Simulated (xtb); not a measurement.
# CH5AlGeO (SMILES O=[CH][GeH2][AlH2]) at GFN2-xTB, part 2 of 2

xtb 6.7.1. Earlier steps stand in the parts before.

## (3) The doublet cation, same level

input.xyz

```xyz
9
start
O     -0.559900     0.933700    -2.383700
C      0.288100     0.366900    -1.753500
Ge     0.548000     0.626500     0.225200
Al    -0.849600    -1.010200     1.461300
H      0.962400    -0.366200    -2.257100
H      0.229300     2.100100     0.528800
H      2.052000     0.385500     0.486200
H     -0.703300    -2.549400     1.107400
H     -1.878600    -0.533100     2.568200
```

Started as:

```sh
xtb input.xyz --gfn 2 --grad -c 1 -u 1 -P 1 | tee input.out
```

Output:

```text
* xtb version 6.7.1
   ID    Z sym.   atoms
    1    8 O      1
    2    6 C      2
    3   32 Ge     3
    4   13 Al     4
    5    1 H      5-9

           -------------------------------------------------
          |                Calculation Setup                |
           -------------------------------------------------

          program call               : xtb input.xyz --gfn 2 --grad -c 1 -u 1 -P 1
          coordinate file            : input.xyz
          omp threads                :                     1

           -------------------------------------------------
          |                 G F N 2 - x T B                 |
           -------------------------------------------------

      * Hamiltonian:
        H0-scaling (s, p, d)           1.850000    2.230000    2.230000
        zeta-weighting                 0.500000
      * Dispersion:
        s8                             2.700000
        a1                             0.520000
        a2                             5.000000
        s9                             5.000000
      * Repulsion:
        kExp                           1.500000    1.000000
        rExp                           1.000000
      * Coulomb:
        alpha                          2.000000
        third order                    shell-resolved
        anisotropic                    true
        a3                             3.000000
        a5                             4.000000
        cn-shift                       1.200000
        cn-exp                         4.000000
        max-rad                        5.000000

          ...................................................
          :                      SETUP                      :
          :.................................................:
          :  # basis functions                  33          :
          :  # atomic orbitals                  31          :
          :  # shells                           15          :
          :  # electrons                        21          :
          :  max. iterations                   250          :
          :  Hamiltonian                  GFN2-xTB          :
          :  restarted?                      false          :
          :  GBSA solvation                  false          :
          :  PC potential                    false          :
          :  electronic temp.          300.0000000     K    :
          :  accuracy                    1.0000000          :
          :  -> integral cutoff          0.2500000E+02      :
          :  -> integral neglect         0.1000000E-07      :
          :  -> SCF convergence          0.1000000E-05 Eh   :
          :  -> wf. convergence          0.1000000E-03 e    :
          :  Broyden damping             0.4000000          :
          :  net charge                          1          :
          :  unpaired electrons                  1          :
          ...................................................

 iter      E             dE          RMSdq      gap      omega  full diag
   1    -10.8441403 -0.108441E+02  0.170E+01    2.79       0.0  T
   2    -10.6727877  0.171353E+00  0.189E+01    1.11       1.0  T
   3    -11.2774080 -0.604620E+00  0.103E+01    2.38       1.0  T
   4    -11.2103946  0.670135E-01  0.435E+00    1.73       1.0  T
   5    -11.2710563 -0.606618E-01  0.185E+00    2.50       1.0  T
   6    -11.2814894 -0.104331E-01  0.640E-01    2.22       1.0  T
   7    -11.2825050 -0.101559E-02  0.509E-01    2.31       1.0  T
   8    -11.2829072 -0.402238E-03  0.379E-01    2.31       1.0  T
   9    -11.2831014 -0.194213E-03  0.498E-02    2.30       1.0  T
  10    -11.2831020 -0.575451E-06  0.309E-02    2.31       1.1  T
  11    -11.2831027 -0.628888E-06  0.195E-02    2.30       1.7  T
  12    -11.2831031 -0.479042E-06  0.676E-03    2.30       4.9  T
  13    -11.2831032 -0.250537E-07  0.231E-03    2.30      14.4  T
  14    -11.2831032 -0.396667E-08  0.510E-04    2.30      65.4  T
  15    -11.2831032 -0.437755E-09  0.215E-04    2.30     154.8  T

   *** convergence criteria satisfied after 15 iterations ***

         #    Occupation            Energy/Eh            Energy/eV
      -------------------------------------------------------------
         1        2.0000           -0.9435804             -25.6761
       ...           ...                  ...                  ...
         5        2.0000           -0.7635534             -20.7773
         6        2.0000           -0.7205408             -19.6069
         7        2.0000           -0.6990008             -19.0208
         8        2.0000           -0.6495997             -17.6765
         9        2.0000           -0.6094228             -16.5832
        10        1.9998           -0.6026313             -16.3984
        11        1.0002           -0.5866938             -15.9647 (HOMO)
        12                         -0.5020341             -13.6610 (LUMO)
        13                         -0.4490036             -12.2180
        14                         -0.4444405             -12.0938
        15                         -0.4287914             -11.6680
        16                         -0.3906251             -10.6294
       ...                                ...                  ...
        31                          1.0636968              28.9447
      -------------------------------------------------------------
                  HL-Gap            0.0846597 Eh            2.3037 eV
             Fermi-level           -0.5695130 Eh          -15.4972 eV

 SCC (total)                   0 d,  0 h,  0 min,  0.005 sec
 SCC setup                      ...        0 min,  0.000 sec (  1.195%)
 Dispersion                     ...        0 min,  0.000 sec (  0.569%)
 classical contributions        ...        0 min,  0.000 sec (  0.213%)
 integral evaluation            ...        0 min,  0.001 sec ( 14.906%)
 iterations                     ...        0 min,  0.003 sec ( 56.218%)
 molecular gradient             ...        0 min,  0.001 sec ( 25.506%)
 printout                       ...        0 min,  0.000 sec (  1.253%)

         :::::::::::::::::::::::::::::::::::::::::::::::::::::
         ::                     SUMMARY                     ::
         :::::::::::::::::::::::::::::::::::::::::::::::::::::
         :: total energy             -11.201888668765 Eh    ::
         :: gradient norm              0.068021280034 Eh/a0 ::
         :: HOMO-LUMO gap              2.303707551877 eV    ::
         ::.................................................::
         :: SCC energy               -11.283096219409 Eh    ::
         :: -> isotropic ES            0.129314721737 Eh    ::
         :: -> anisotropic ES         -0.005018266839 Eh    ::
         :: -> anisotropic XC         -0.004042496625 Eh    ::
         :: -> dispersion             -0.003809562090 Eh    ::
         :: repulsion energy           0.081207550643 Eh    ::
         :: add. restraining           0.000000000000 Eh    ::
         :: total charge               1.000000000000 e     ::
         :::::::::::::::::::::::::::::::::::::::::::::::::::::

           -------------------------------------------------
          |                Property Printout                |
           -------------------------------------------------

    * Orbital Energies and Occupations

         #    Occupation            Energy/Eh            Energy/eV
      -------------------------------------------------------------
         1        2.0000           -0.9435804             -25.6761
         2        2.0000           -0.8707250             -23.6936
         3        2.0000           -0.8154550             -22.1897
         4        2.0000           -0.7704737             -20.9657
         5        2.0000           -0.7635534             -20.7773
         6        2.0000           -0.7205408             -19.6069
         7        2.0000           -0.6990008             -19.0208
         8        2.0000           -0.6495997             -17.6765
         9        2.0000           -0.6094228             -16.5832
        10        1.9998           -0.6026313             -16.3984
        11        1.0002           -0.5866938             -15.9647 (HOMO)
        12                         -0.5020341             -13.6610 (LUMO)
        13                         -0.4490036             -12.2180
        14                         -0.4444405             -12.0938
        15                         -0.4287914             -11.6680
        16                         -0.3906251             -10.6294
        17                         -0.3841383             -10.4529
        18                         -0.3617717              -9.8443
        19                         -0.2805639              -7.6345
        20                         -0.2627989              -7.1511
        21                         -0.2291317              -6.2350
        22                         -0.1056515              -2.8749
       ...                                ...                  ...
        31                          1.0636968              28.9447
      -------------------------------------------------------------
                  HL-Gap            0.0846597 Eh            2.3037 eV
             Fermi-level           -0.5695130 Eh          -15.4972 eV

     #   Z          covCN         q      C6AA      α(0)
     1   8 O        0.859    -0.121    16.822     5.499
     2   6 C        2.654     0.176    24.205     8.049
     3  32 Ge       3.618     0.130   169.670    23.411
     4  13 Al       2.626     0.531    90.468    19.429
     5   1 H        0.921     0.161     1.318     1.796
     6   1 H        0.928     0.121     1.604     1.980
     7   1 H        0.925     0.095     1.834     2.118
     8   1 H        0.871    -0.052     4.173     3.199
     9   1 H        0.872    -0.041     3.910     3.096

 Mol. C6AA /au·bohr⁶  :       1518.169707
 Mol. C8AA /au·bohr⁸  :      82768.518037
 Mol. α(0) /au        :         68.577132

Wiberg/Mayer (AO) data.
largest (>0.10) Wiberg bond orders for each atom

 ---------------------------------------------------------------------------
     #   Z sym  total        # sym  WBO       # sym  WBO       # sym  WBO
 ---------------------------------------------------------------------------
     1   8 O    2.386 --     2 C    2.070     3 Ge   0.161
     2   6 C    3.851 --     1 O    2.070     5 H    0.864     3 Ge   0.724
     3  32 Ge   3.229 --     7 H    0.781     6 H    0.770     2 C    0.724
                             4 Al   0.662     1 O    0.161
     4  13 Al   2.743 --     9 H    0.851     8 H    0.850     3 Ge   0.662
                             6 H    0.107
     5   1 H    0.966 --     2 C    0.864
     6   1 H    0.985 --     3 Ge   0.770     4 Al   0.107
     7   1 H    0.991 --     3 Ge   0.781
     8   1 H    0.994 --     4 Al   0.850
     9   1 H    0.972 --     4 Al   0.851
 ---------------------------------------------------------------------------

Topologies differ in total number of bonds
Writing topology from bond orders to xtbtopo.mol

molecular dipole:
                 x           y           z       tot (Debye)
 q only:        0.436      -0.218       0.690
   full:        0.449      -0.323       0.652       2.173
molecular quadrupole (traceless):
                xx          xy          yy          xz          yz          zz
 q only:       -1.256       2.801      -1.536      -4.785      -0.643       2.792
  q+dip:       -1.408       1.811      -1.087      -6.399       0.695       2.495
   full:       -0.535       2.947      -3.751      -2.987      -0.683       4.286

           -------------------------------------------------
          | TOTAL ENERGY              -11.201888668765 Eh   |
          | GRADIENT NORM               0.068021280034 Eh/α |
          | HOMO-LUMO GAP               2.303707551877 eV   |
           -------------------------------------------------

------------------------------------------------------------------------
------------------------------------------------------------------------
 total:
 * wall-time:     0 d,  0 h,  0 min,  0.012 sec
 *  cpu-time:     0 d,  0 h,  0 min,  0.012 sec
 * ratio c/w:     0.999 speedup
 SCF:
 * wall-time:     0 d,  0 h,  0 min,  0.005 sec
 *  cpu-time:     0 d,  0 h,  0 min,  0.005 sec
 * ratio c/w:     1.000 speedup
```

Standard error:

```text
normal termination of xtb
```

Run time: 0.029 s. Hardware: 1 thread of Intel Xeon Platinum 8488C (Sapphire Rapids), shared host.

## (4) Results

The summary covers parts 1 to 2.

At GFN2-xTB:

```
                                          quantity          value
                    singlet CH5AlGeO: total energy   -11.68571 Eh
                   singlet CH5AlGeO: dipole moment         2.33 D
                     singlet CH5AlGeO: HOMO energy      -10.32 eV
                     singlet CH5AlGeO: LUMO energy       -7.80 eV
                   singlet CH5AlGeO: HOMO–LUMO gap        2.52 eV
               singlet CH5AlGeO: dispersion energy  -12.66 kJ/mol
        singlet CH5AlGeO: largest force on an atom     0.569 eV/Å
  singlet CH5AlGeO: mean polarisability (D4 model)     74.4 bohr³
                      doublet cation: total energy   -11.20189 Eh
       doublet cation: HOMO energy (partly filled)      -15.96 eV
                       doublet cation: LUMO energy      -13.66 eV
                 doublet cation: dispersion energy  -10.00 kJ/mol
          doublet cation: largest force on an atom     2.564 eV/Å
    doublet cation: mean polarisability (D4 model)     68.6 bohr³
vertical ionisation energy (to the doublet cation)      13.165 eV
```

**Reading.** The vertical ionisation energy comes to 13.17 eV (1270 kJ/mol). The largest force (singlet CH5AlGeO) is 0.57 eV/Å: the shape isn't a stationary point for this species at this level. No empirical shift is applied, and without it xTB methods put this difference several eV too high. Mulliken charges (singlet CH5AlGeO) run from -0.30 on O1 to +0.41 on Al4. Mulliken charges (doublet cation) run from -0.12 on O1 to +0.53 on Al4.
